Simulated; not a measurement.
# C₂H₃FTe: single points with varied inputs

Computed with an electronic-structure code, Gaussian basis. Level: the settings change from run to run.

## 1. The relaxed structure

An earlier PBE0-D4/def2-TZVP relaxation fixed the geometry. Te takes a core potential in def2 sets; no spin-orbit term is included.

SMILES `FC1C[Te]1`, 7 atoms, charge 0, spin multiplicity 1.

Atoms are counted from 1 here; the program's logs count them from 0.

Bond lengths: F1–C2 1.346 Å, C2–C3 1.450 Å, C2–Te4 2.183 Å, C2–H5 1.084 Å, C3–Te4 2.183 Å, C3–H6 1.083 Å, C3–H7 1.083 Å. Angles: F1–C2–C3 117.4°, F1–C2–Te4 117.6°, F1–C2–H5 111.8°, C3–C2–Te4 70.6°, C3–C2–H5 120.8°, Te4–C2–H5 112.8°, C2–C3–Te4 70.6°, C2–C3–H6 118.6°, C2–C3–H7 116.6°, Te4–C3–H6 113.4°, Te4–C3–H7 112.8°, H6–C3–H7 116.3°, C2–Te4–C3 38.8°.

## 2. HSE06/ANO-RCC-VTZP

Options: multiplicity 3, high accuracy.

Input file in.yaml:

```yaml
crystal:
  periodic: [false, false, false]
  atoms:
    - {symbol: F, position_ang: [-1.122125, -0.980953, 0.990168]}
    - {symbol: C, position_ang: [-0.325680, -0.636009, -0.039027]}
    - {symbol: C, position_ang: [0.537208, 0.514769, 0.141624]}
    - {symbol: Te, position_ang: [-0.998200, 0.985196, -1.336948]}
    - {symbol: H, position_ang: [0.015502, -1.503538, -0.593050]}
    - {symbol: H, position_ang: [1.537430, 0.482240, -0.271975]}
    - {symbol: H, position_ang: [0.417065, 1.070296, 1.063608]}
basis:
  gaussian: {orbitals: ANO-RCC-VTZP}
magnetization: {spin_polarized: true, initial_magnetization: 2}
hamiltonian: {xc: {name: HSE06}}
accuracy: high
output: {forces: true}
```

Run with:

```console
$ dft run in.yaml --threads 2 --pin off --events-out ev --progress --plain --max-ram 4352MiB
```

What time and memory should one allow on 2 threads of Arm Neoverse V1, shared host?

About 6.7 min, with a peak of 1.9 GiB.
